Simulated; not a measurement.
# InBiTe3: the cost of one run

Computed with an electronic-structure code (DFT PBE, scalar-relativistic, plane waves, PAW, unless a step's input says otherwise).

1 further run of the same task is left out (set aside as unsound or not needed). Runs told in other sessions of the task aren't counted.

**1. Starting point**

It takes space group Pm-3m (No. 221, cubic). The conventional cell has a = 5.637 Å, b = 5.637 Å, c = 5.637 Å, α = 90.00°, β = 90.00°, γ = 90.00°. In (site symmetry m-3m) is surrounded by 6 Te at 2.82 Å. Around Bi (site symmetry m-3m) lie 12 Te at 3.99 Å. Te (site symmetry 4/mmm) is surrounded by 2 In at 2.82 Å and 4 Bi at 3.99 Å.

Coordinates:

```
CELL_PARAMETERS angstrom
5.63709 0.00000 0.00000
0.00000 5.63709 0.00000
0.00000 0.00000 5.63709
ATOMIC_POSITIONS crystal
In 0.00000 0.00000 0.00000
Bi 0.50000 0.50000 0.50000
Te 0.50000 0.00000 0.00000
Te 0.00000 0.00000 0.50000
Te 0.00000 0.50000 0.00000
```

It is the end of an earlier relaxation with the same method, from a database cell with other species swapped in; it needn't be the stable form of this composition. At a tolerance of 0.05 Å it has space group Pm-3m (No. 221); it has 35.83 Å³/atom, an uncorrected energy of +0.42 eV/atom over the elements.

**2. Electronic structure at the relaxed geometry**

input.yaml

```yaml
crystal:
  lattice:
    - [5.637094547, 0.0, 0.0]
    - [0.0, 5.637094547, 0.0]
    - [0.0, 0.0, 5.637094547]
  atoms:
    - { symbol: In, position: [0.0, 0.0, 0.0] }
    - { symbol: Bi, position: [0.5, 0.5, 0.5] }
    - { symbol: Te, position: [0.5, 0.0, 0.0] }
    - { symbol: Te, position: [0.0, 0.0, 0.5] }
    - { symbol: Te, position: [0.0, 0.5, 0.0] }
basis:
  ecutwfc: 420
kpoints:
  mp_grid: { grid: [8, 8, 8] }
  band_path:
    path:
      - [[0.0, 0.0, 0.0], [0.0, 0.5, 0.0], [0.5, 0.5, 0.0], [0.0, 0.0, 0.0], [0.5, 0.5, 0.5], [0.0, 0.5, 0.0]]
      - [[0.5, 0.5, 0.5], [0.5, 0.5, 0.0]]
    npoints: 14
hamiltonian:
  xc: pbe
scf:
  occupations: { method: gaussian, width: 0.1 }
  n_extra_bands: 12
output:
  forces: true
  stress: true
  eigenvalues: true
  populations: true
  dos: { projected: true, de: 0.02, nscf_kmesh: { grid: [10, 10, 10] } }
  bader: true
  write_density: true
  write_potential: true
  elf: true
  volumetric_format: npy
```

Run with:

```console
$ dft run input.yaml --threads 1 --pin off --max-ram 2560MiB --backend cpu --events-out ev --progress --plain --runs-dir out
```

Q: Estimate wall time and peak memory on 1 thread of Intel Xeon at 2.50GHz (Skylake/Cascade Lake), shared host.

About 2.6 min, with a peak of 0.75 GiB.
